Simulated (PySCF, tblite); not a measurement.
**C4H10O2SeSi: geometry, infrared bands and NMR shifts**

What infrared bands and NMR shifts should C4H10O2SeSi (`C=CO[C@@H](CO)[SiH2][SeH]`) show?

The runs use tblite 0.8.0 and PySCF 2.14.0, with density-fitted response routines of our own; the level of theory stands in each step. All values are computed, except where a source is named. Atoms are numbered from 0 throughout.

### Step 1. Starting geometry

18 atoms, charge 0, multiplicity 1; geometry from: force field or distance geometry start.

Bonds of the start (Å): C0–C1 1.31, C1–O2 1.39, O2–C3 1.42, C3–C4 1.54, C4–O5 1.39, C3–Si6 1.87, Si6–Se7 2.28, C0–H8 1.09, C0–H9 1.08, C1–H10 1.11, C3–H11 1.13, C4–H12 1.12, C4–H13 1.11, O5–H14 1.00, Si6–H15 1.48, Si6–H16 1.46, Se7–H17 1.52.

### Step 2. Geometry optimisation with GFN2-xTB

The job: settings as JSON, then the geometry in Å.

```
{"job": {"kind": "relax", "xc": "GFN2-xTB", "basis": "xTB"}, "charge": 0, "multiplicity": 1}
C      2.147400     0.934300    -1.148100
C      2.083500     0.003900    -0.225200
O      1.013900    -0.187100     0.635600
C     -0.136400    -0.935100     0.276000
C     -1.119200    -0.924600     1.466100
O     -1.450900     0.405600     1.671800
Si    -1.077000    -0.225100    -1.170000
Se    -2.155500     1.653000    -0.469800
H      1.323200     1.626700    -1.302400
H      3.049300     0.965600    -1.738500
H      2.925300    -0.697000    -0.070900
H      0.095400    -2.029600     0.118400
H     -0.561000    -1.379200     2.324900
H     -2.031700    -1.506100     1.231100
H     -0.691000     0.841800     2.155100
H     -2.010300    -1.288200    -1.588200
H     -0.188200     0.048900    -2.289000
H     -1.225600     2.698600     0.111400
```

Command:

```bash
OMP_NUM_THREADS=1 python probes_run.py task.json out
```

The driver reads the jobs from task.json and runs them one after another.

The program printed:

```text
step      E/eV     max force
  0    -724.94702    2.613
  1    -725.15810    1.325
  2    -725.29610    1.156
  3    -725.42827    1.141
  4    -725.49192    0.614
  5    -725.53407    0.516
  6    -725.58003    0.651
  7    -725.61278    0.559
  8    -725.63961    0.421
  9    -725.65743    0.299
 10    -725.67039    0.401
 11    -725.67953    0.298
 12    -725.68550    0.164
 13    -725.68947    0.152
 14    -725.69382    0.241
 15    -725.69972    0.263
 16    -725.70679    0.232
 17    -725.71418    0.235
 18    -725.72130    0.256
 19    -725.72790    0.218
 20    -725.73377    0.177
 21    -725.73925    0.185
 22    -725.74505    0.179
 23    -725.75232    0.287
 24    -725.76132    0.319
 25    -725.77050    0.243
 26    -725.77895    0.247
 27    -725.78792    0.232
 28    -725.79819    0.287
 29    -725.80934    0.291
 30    -725.81868    0.321
 31    -725.82522    0.303
 32    -725.83322    0.168
 33    -725.84012    0.154
 34    -725.84595    0.167
 35    -725.85191    0.193
 36    -725.85644    0.206
 37    -725.86068    0.185
 38    -725.86402    0.159
 39    -725.86743    0.147
 40    -725.87169    0.136
 41    -725.87604    0.137
 42    -725.87940    0.127
 43    -725.88189    0.107
 44    -725.88434    0.130
 45    -725.88701    0.120
 46    -725.88992    0.145
 47    -725.89319    0.176
 48    -725.89723    0.153
 49    -725.90182    0.160
 50    -725.90577    0.143
 51    -725.90968    0.132
 52    -725.91333    0.121
 53    -725.91638    0.124
 54    -725.91877    0.144
 55    -725.92098    0.164
 56    -725.92411    0.157
 57    -725.92790    0.169
 58    -725.93147    0.132
 59    -725.93444    0.089
 60    -725.93647    0.097
 61    -725.93858    0.134
 62    -725.94110    0.100
 63    -725.94473    0.152
 64    -725.94889    0.145
 65    -725.95352    0.172
 66    -725.95784    0.155
 67    -725.96139    0.197
 68    -725.96457    0.252
 69    -725.96847    0.270
 70    -725.97286    0.166
 71    -725.97760    0.177
 72    -725.98110    0.161
 73    -725.98342    0.160
 74    -725.98616    0.148
 75    -725.98861    0.103
 76    -725.99029    0.126
 77    -725.99190    0.099
 78    -725.99364    0.145
 79    -725.99523    0.158
 80    -725.99696    0.190
 81    -725.99904    0.172
 82    -726.00039    0.137
 83    -726.00169    0.076
 84    -726.00213    0.138
 85    -726.00273    0.055
 86    -726.00306    0.038
 87    -726.00355    0.041
 88    -726.00405    0.049
 89    -726.00461    0.049
 90    -726.00511    0.049
 91    -726.00558    0.052
 92    -726.00602    0.062
 93    -726.00657    0.071
 94    -726.00719    0.067
 95    -726.00784    0.056
 96    -726.00848    0.056
 97    -726.00911    0.082
 98    -726.00961    0.086
 99    -726.01014    0.064
100    -726.01054    0.057
101    -726.01086    0.046
102    -726.01128    0.059
103    -726.01174    0.063
104    -726.01223    0.047
105    -726.01263    0.053
106    -726.01294    0.089
107    -726.01344    0.063
108    -726.01420    0.049
109    -726.01498    0.055
110    -726.01575    0.088
111    -726.01660    0.081
112    -726.01734    0.092
113    -726.01803    0.093
114    -726.01852    0.073
115    -726.01935    0.083
116    -726.02004    0.069
117    -726.02073    0.042
118    -726.02104    0.038
119    -726.02147    0.037
120    -726.02175    0.035
121    -726.02205    0.046
122    -726.02228    0.040
123    -726.02252    0.040
124    -726.02274    0.035
125    -726.02292    0.040
126    -726.02304    0.028
127    -726.02311    0.019
128    -726.02316    0.016
129    -726.02321    0.018
130    -726.02327    0.023
131    -726.02336    0.021
132    -726.02347    0.025
133    -726.02359    0.025
134    -726.02369    0.028
135    -726.02378    0.027
136    -726.02386    0.026
137    -726.02396    0.028
138    -726.02410    0.027
139    -726.02427    0.031
140    -726.02450    0.036
141    -726.02477    0.041
142    -726.02512    0.043
143    -726.02555    0.056
144    -726.02601    0.042
145    -726.02640    0.042
146    -726.02666    0.037
147    -726.02686    0.026
148    -726.02707    0.035
149    -726.02739    0.038
150    -726.02774    0.041
151    -726.02816    0.043
152    -726.02862    0.046
153    -726.02954    0.062
154    -726.02895    0.163
155    -726.03118    0.137
156    -726.03197    0.171
157    -726.03390    0.072
158    -726.03502    0.048
159    -726.03605    0.047
160    -726.03610    0.122
161    -726.03718    0.072
162    -726.03753    0.056
163    -726.03807    0.039
164    -726.03925    0.067
165    -726.03967    0.047
166    -726.04015    0.045
167    -726.04053    0.051
168    -726.04096    0.059
169    -726.04145    0.053
170    -726.04179    0.050
171    -726.04207    0.032
172    -726.04230    0.039
173    -726.04258    0.034
174    -726.04278    0.032
175    -726.04297    0.029
176    -726.04314    0.033
177    -726.04333    0.033
178    -726.04351    0.041
179    -726.04364    0.039
180    -726.04373    0.029
181    -726.04380    0.019
182    -726.04385    0.017
183    -726.04388    0.019
184    -726.04391    0.022
185    -726.04396    0.017
186    -726.04401    0.015
187    -726.04405    0.016
188    -726.04408    0.013
189    -726.04410    0.012
190    -726.04411    0.010
```

Relaxation path: (not every step is listed)

| step | energy from step 0 (eV) | largest force (eV/Å) |
| --- | --- | --- |
| 0 | 0.0000 | 2.6127 |
| 1 | -0.2111 | 1.3247 |
| 2 | -0.3491 | 1.1557 |
| 3 | -0.4813 | 1.1406 |
| 4 | -0.5449 | 0.6138 |
| 5 | -0.5871 | 0.5159 |
| 6 | -0.6330 | 0.6509 |
| 7 | -0.6658 | 0.5587 |
| 8 | -0.6926 | 0.4210 |
| 25 | -0.8235 | 0.2429 |
| 42 | -0.9324 | 0.1266 |
| 59 | -0.9874 | 0.0890 |
| 76 | -1.0433 | 0.1262 |
| 93 | -1.0596 | 0.0712 |
| 110 | -1.0687 | 0.0878 |
| 127 | -1.0761 | 0.0185 |
| 144 | -1.0790 | 0.0418 |
| 161 | -1.0902 | 0.0725 |
| 178 | -1.0965 | 0.0408 |
| 185 | -1.0969 | 0.0175 |
| 186 | -1.0970 | 0.0153 |
| 187 | -1.0970 | 0.0157 |
| 188 | -1.0971 | 0.0127 |
| 189 | -1.0971 | 0.0115 |
| 190 | -1.0971 | 0.0099 |

Distances of close pairs at the start and the end, largest changes first:

| bond | before (Å) | after (Å) | change (Å) |
| --- | --- | --- | --- |
| Se7–H17 | 1.515 | 1.431 | -0.084 |
| C3–Si6 | 1.865 | 1.924 | +0.059 |
| O5–H14 | 1.001 | 0.967 | -0.033 |
| C3–H11 | 1.130 | 1.097 | -0.033 |
| C1–O2 | 1.386 | 1.355 | -0.032 |
| C4–H12 | 1.121 | 1.100 | -0.021 |
| C1–H10 | 1.106 | 1.086 | -0.020 |
| C4–O5 | 1.386 | 1.406 | +0.020 |

The end geometry stands in the next job.

### Step 3. Vibrational analysis with GFN2-xTB

The job: settings as JSON, then the geometry in Å.

```
{"job": {"kind": "ir", "xc": "GFN2-xTB", "basis": "xTB"}, "charge": 0, "multiplicity": 1}
C      2.873999     0.923689    -0.695167
C      1.931933     0.009738    -0.531694
O      0.826051     0.236239     0.217210
C     -0.210504    -0.739271     0.161753
C     -0.884039    -0.736080     1.533552
O     -1.360108     0.542867     1.871656
Si    -1.387863    -0.307183    -1.297671
Se    -2.571467     1.583546    -0.938133
H      2.789232     1.900015    -0.254226
H      3.753687     0.705474    -1.268570
H      2.003046    -0.979667    -0.974392
H      0.223061    -1.733736    -0.001721
H     -0.173506    -1.085018     2.297216
H     -1.748720    -1.403157     1.525099
H     -0.609549     1.150118     1.812304
H     -2.271082    -1.459174    -1.492984
H     -0.542956    -0.050156    -2.460019
H     -2.649976     1.448073     0.484132
```

The program printed:

```text
mode    cm-1     km/mol
  1      19.2      1.25
  2      44.5      0.57
  3      75.2      2.01
  4      78.8      4.11
  5     128.5      1.59
  6     159.5      2.39
  7     201.8      2.44
  8     269.8     36.58
  9     278.4     32.21
 10     325.5     14.88
 11     379.8     28.47
 12     445.4     34.00
 13     480.6    135.30
 14     493.4     91.99
 15     562.8     18.97
 16     604.8      5.55
 17     611.4     46.70
 18     655.6     13.19
 19     669.8     63.31
 20     745.0    331.55
 21     754.3    339.65
 22     820.6     17.80
 23     882.1      1.77
 24     971.5     33.41
 25     991.4     16.80
 26     997.1     27.13
 27    1063.5     59.95
 28    1104.7     71.42
 29    1170.2     55.13
 30    1190.7    150.86
 31    1209.0     41.05
 32    1282.8     44.73
 33    1314.1     38.21
 34    1321.5      5.99
 35    1340.7     46.58
 36    1379.2     24.03
 37    1471.9      1.73
 38    1700.5    183.11
 39    2124.0     53.64
 40    2246.4    276.72
 41    2293.5    231.09
 42    2877.1     50.37
 43    2886.2     73.28
 44    2988.4     24.72
 45    3003.8     46.38
 46    3135.2      4.48
 47    3174.7     24.93
 48    3495.8     29.44
```

Which atoms move in the most intense modes:

| cm⁻¹ | km/mol | atoms |
| --- | --- | --- |
| 481 | 135.3 | H14 45 %, H15 11 % |
| 493 | 92.0 | H14 36 % |
| 745 | 331.6 | H16 44 %, H15 36 % |
| 754 | 339.6 | H15 27 %, H16 24 %, Si6 18 %, C3 16 % |
| 1191 | 150.9 | C1 23 %, O2 21 %, H13 11 % |
| 1700 | 183.1 | C1 52 %, C0 40 % |
| 2246 | 276.7 | H15 97 % |
| 2294 | 231.1 | H16 97 % |

### Step 4. NMR shieldings: PBE0/pcSseg-1

Settings changed since step 3:

```diff
@@ -1,2 +1,2 @@
-{"job": {"kind": "ir", "xc": "GFN2-xTB", "basis": "xTB"}, "charge": 0, "multiplicity": 1}
+{"job": {"kind": "nmr", "xc": "PBE0", "basis": "pcSseg-1"}, "charge": 0, "multiplicity": 1}
 C      2.873999     0.923689    -0.695167
```

With the program's defaults for keys left out, this is: GIAO PBE0/pcSseg-1 NMR shielding, non-relativistic, gas phase.

The program printed:

```text
coarse grid: 69544 points
cycle   1  E = -2998.7373595900  dE =  2.747e-03  |g| = 9.904e-01  |ddm| = 3.879e+00
cycle   2  E = -2998.6390000842  dE =  9.836e-02  |g| = 1.116e+00  |ddm| = 1.434e+00
cycle   3  E = -2998.8475026796  dE = -2.085e-01  |g| = 2.284e-01  |ddm| = 1.033e+00
cycle   4  E = -2998.8560970798  dE = -8.594e-03  |g| = 4.211e-02  |ddm| = 1.585e-01
cycle   5  E = -2998.8563422014  dE = -2.451e-04  |g| = 1.626e-02  |ddm| = 3.764e-02
cycle   6  E = -2998.8563953846  dE = -5.318e-05  |g| = 5.667e-03  |ddm| = 1.493e-02
cycle   7  E = -2998.8564024519  dE = -7.067e-06  |g| = 1.086e-03  |ddm| = 5.880e-03
final grid: 145968 points
cycle   8  E = -2998.8563174567  dE =  2.340e-07  |g| = 1.608e-03  |ddm| = 3.703e-03
cycle   9  E = -2998.8563163068  dE =  1.150e-06  |g| = 2.773e-03  |ddm| = 4.173e-03
cycle  10  E = -2998.8563180828  dE = -1.776e-06  |g| = 2.654e-04  |ddm| = 2.495e-03
cycle  11  E = -2998.8563181002  dE = -1.746e-08  |g| = 3.700e-05  |ddm| = 2.428e-04
cycle  12  E = -2998.8563181004  dE = -2.033e-10  |g| = 8.114e-06  |ddm| = 2.959e-05
converged SCF energy = -2998.8563181004

GIAO shielding tensors (ppm)
atom      isotropic    diamagn.    paramagn.     s11        s22        s33       span
  0 C       90.902     254.826    -163.924    -10.721    118.225    165.204    175.925
  1 C       27.643     254.592    -226.949    -73.729     69.324     87.333    161.062
  2 O      219.468     402.341    -182.873    112.149    270.445    275.810    163.661
  3 C      108.098     251.717    -143.619     81.628     91.041    151.625     69.997
  4 C      116.776     244.099    -127.323     90.182    113.601    146.545     56.363
  5 O      290.317     392.545    -102.228    249.487    308.254    313.210     63.724
  6 Si     383.349     879.878    -496.529    337.285    394.272    418.490     81.205
  7 Se    2306.366    3002.673    -696.307   1942.698   2229.788   2746.612    803.914
  8 H       26.902      32.025      -5.123     24.014     25.144     31.547      7.533
  9 H       27.316      28.655      -1.339     24.887     26.175     30.885      5.998
 10 H       25.455      31.730      -6.275     23.103     24.036     29.226      6.123
 11 H       28.322      33.184      -4.862     25.689     28.015     31.263      5.574
 12 H       27.022      29.774      -2.752     21.044     26.473     33.548     12.504
 13 H       27.582      29.364      -1.782     24.731     26.188     31.827      7.096
 14 H       29.620      34.825      -5.205     22.080     28.322     38.458     16.378
 15 H       26.728      28.749      -2.022     21.939     24.958     33.286     11.347
 16 H       26.860      29.390      -2.529     23.107     25.209     32.265      9.159
 17 H       28.903      31.252      -2.349     15.300     24.304     47.105     31.805
```

Run time: 55 s. Hardware: 1 thread of Arm Neoverse V1, shared host; peak memory 0.95 GiB.

The references, computed at this level on geometries of the same kind, shield at (ppm): 1H TMS 31.72, 13C TMS 186.9, 29Si TMS 349.2, 17O H2O 336.1, 77Se Me2Se 1758. Their shielding less the atom's gives the shift. The references are single molecules in the gas phase, so shifts against H2O, NH3, PH3, H3PO4 or CFCl3 are not on the usual liquid scales and can be off by tens of ppm.

| atoms | environment | σ (ppm) | δ (ppm) |
| --- | --- | --- | --- |
| C1 | alkene carbon bearing oxygen | 27.6 | 159.3 |
| C0 | β carbon of an enol-ether or enamine type C=C | 90.9 | 96.0 |
| C3 | sp3 CH bonded to O and Si | 108.1 | 78.8 |
| C4 | sp3 CH2 bonded to O | 116.8 | 70.1 |
| H10 | hydrogen on an alkene carbon bearing oxygen | 25.45 | 6.26 |
| H15 | hydrogen on a silicon bonded to C, Se | 26.73 | 4.99 |
| H16 | hydrogen on a silicon bonded to C, Se | 26.86 | 4.86 |
| H8 | hydrogen on a β carbon of an enol-ether or enamine type C=C | 26.90 | 4.82 |
| H12 | hydrogen on an sp3 CH2 bonded to O | 27.02 | 4.70 |
| H9 | hydrogen on a β carbon of an enol-ether or enamine type C=C | 27.32 | 4.40 |
| H13 | hydrogen on an sp3 CH2 bonded to O | 27.58 | 4.13 |
| H11 | hydrogen on an sp3 CH bonded to O and Si | 28.32 | 3.39 |
| H17 | hydrogen on a selenium bonded to Si | 28.90 | 2.81 |
| H14 | hydrogen on an alcohol oxygen | 29.62 | 2.10 |
| O2 | ether oxygen | 219.5 | 116.6 |
| O5 | alcohol oxygen | 290.3 | 45.8 |
| Si6 | silicon bonded to C, Se, 2 H | 383.3 | -34.2 |
| Se7 | selenium bonded to Si, H | 2306 | -548 |

Charges from the same density, by scheme (e):

| atoms | Mulliken | IAO | Hirshfeld | ESP fit |
| --- | --- | --- | --- | --- |
| C0 | -0.21 | -0.39 | -0.14 | -0.62 |
| C1 | 0.07 | 0.06 | 0.02 | 0.07 |
| O2 | -0.48 | -0.34 | -0.10 | -0.13 |
| C3 | -0.26 | -0.19 | -0.04 | -0.27 |
| C4 | 0.11 | -0.05 | 0.00 | -0.03 |
| O5 | -0.47 | -0.54 | -0.20 | -0.53 |
| Si6 | 0.68 | 0.61 | 0.28 | 0.28 |
| Se7 | -0.45 | -0.24 | -0.11 | -0.30 |

Mayer bond orders: C0–C1 1.95, C1–O2 0.98, O2–C3 0.83, C3–C4 1.02, C4–O5 0.94, C3–Si6 0.83, Si6–Se7 1.02.

Orbitals, density, ELF and potential are computed afterwards from the orbital file.

Frontier orbitals at PBE0/pcSseg-1, with the share of their density that lies nearest to each atom:

| orbital | energy (eV) | lies on |
| --- | --- | --- |
| HOMO | -6.64 | Se7 27 %; C0 18 %; O2 18 % |
| LUMO | 0.18 | H16 13 %; C0, C1 about 12 % each; Si6 12 % |

ELF in a plane through or near 5 of the atoms.

Ten even steps from ' ' (0.00) to '@' (1.00):
```
                                                        
                                                        
                        ..--::                          
                      ++@@@@@@--                        
                    ..@@@@@@@@##::..                    
                      ##@@@@@@++..--::                  
                ....    ##@@******..==..                
        ::==::::--==::    --::**++..--..                
      ::@@@@%%--++**++..  ::##==::::..                  
      ##@@@@@@++##==--****==**%%++..                    
      ==@@@@%%**%%==--%%--%%==**==..                    
        ::==++##%%##==##%%**::**====::                  
          ..==##**--..++%%::  ==--**::                  
            ::====..  ..::    ====--..                  
                            ..--..                      
                            ....                        
                                                        
                                                        
                                                        
                                                        
```
The map spans 13.2 Å across and 10.2 Å up, centred on the molecule. Atoms in the plane (x, y in Å): C1 (-2.0, 0.0), O2 (-0.8, -0.4), Si6 (1.0, 1.6), H9 (-4.0, 0.2), H16 (-0.1, 2.5).

log10 of the density (e/Å³) in the same plane.

Values, 10 rows by 14 columns:
```
-4.0 -4.0 -4.0 -4.0 -4.0 -4.0 -3.9 -3.8 -4.0 -4.0 -4.0 -4.0 -4.0 -4.0
-4.0 -4.0 -4.0 -4.0 -4.0 -3.3 -2.5 -2.3 -2.6 -3.0 -3.5 -4.0 -4.0 -4.0
-4.0 -4.0 -4.0 -4.0 -3.5 -2.3 -1.0 -0.4 -1.0 -1.5 -2.2 -3.4 -4.0 -4.0
-4.0 -4.0 -3.1 -2.4 -2.0 -1.9 -1.0 -0.1  1.0 -0.7 -1.7 -2.9 -4.0 -4.0
-4.0 -3.0 -1.5 -0.8 -0.6 -0.6 -1.1 -0.4 -0.3 -1.1 -2.0 -3.1 -4.0 -4.0
-4.0 -2.8 -1.2 -0.2  0.2  0.3  0.9  0.0 -0.4 -1.2 -2.1 -3.6 -4.0 -4.0
-4.0 -3.6 -2.3 -1.4 -1.0 -1.0 -0.3 -0.8  0.2 -0.4 -1.7 -3.5 -4.0 -4.0
-4.0 -4.0 -3.9 -2.9 -2.6 -2.9 -2.5 -1.5 -0.9 -1.4 -2.4 -4.0 -4.0 -4.0
-4.0 -4.0 -4.0 -4.0 -4.0 -4.0 -3.9 -2.8 -2.5 -3.0 -4.0 -4.0 -4.0 -4.0
-4.0 -4.0 -4.0 -4.0 -4.0 -4.0 -4.0 -4.0 -4.0 -4.0 -4.0 -4.0 -4.0 -4.0
```
The map spans 13.2 Å across and 10.2 Å up, centred on the molecule. Atoms in the plane (x, y in Å): C1 (-2.0, 0.0), O2 (-0.8, -0.4), Si6 (1.0, 1.6), H9 (-4.0, 0.2), H16 (-0.1, 2.5).

On the surface of density 0.002 e/bohr³ the electrostatic potential runs from -1.06 V near O5 to 1.59 V near H14.

### Step 5. Outcome

| quantity | value |
| --- | --- |
| strongest single infrared mode (GFN2-xTB) | 754 cm⁻¹, 340 km/mol |
| zero-point energy (GFN2-xTB) | 80.7 kcal/mol |
| 13C shifts against TMS (PBE0/pcSseg-1) | 159.3, 96.0, 78.8, 70.1 ppm |
| 1H shifts against TMS (PBE0/pcSseg-1) | 6.26, 4.99, 4.86, 4.82, 4.70, 4.40, 4.13, 3.39, 2.81, 2.10 ppm |
| 17O shifts against H2O (PBE0/pcSseg-1) | 116.6, 45.8 ppm |
| 29Si shifts against TMS (PBE0/pcSseg-1) | -34.2 ppm |
| 77Se shifts against Me2Se (PBE0/pcSseg-1) | -548 ppm |
| surface potential, least and greatest | -1.06 V and 1.59 V |

Relaxing lowered the energy by 1.097 eV in 190 steps; the close pair that moved most is Se7–H17, from 1.515 to 1.431 Å. No mode is imaginary among the 48: a minimum at this level. The strongest single mode, at 754 cm⁻¹, is spread over several atoms, H15, H16, Si6, C3 among them. GFN2-xTB is a fitted tight-binding method: band positions and strengths are rough. Its intensities can rank the bands wrongly. The most deshielded carbon is C1 (alkene carbon bearing oxygen), at 159.3 ppm: an sp2 carbon further deshielded by the attached heteroatom. H10 (hydrogen on an alkene carbon bearing oxygen) lies farthest downfield among hydrogen, at 6.26 ppm; a vinylic proton, deshielded by the sp2 carbon and the C=C anisotropy. At PBE0/pcSseg-1: The largest span, 804 ppm, is at Se7, where the paramagnetic term is -696 ppm. Spin-orbit coupling is left out, which matters for shieldings and couplings at and beside the heavy atoms.
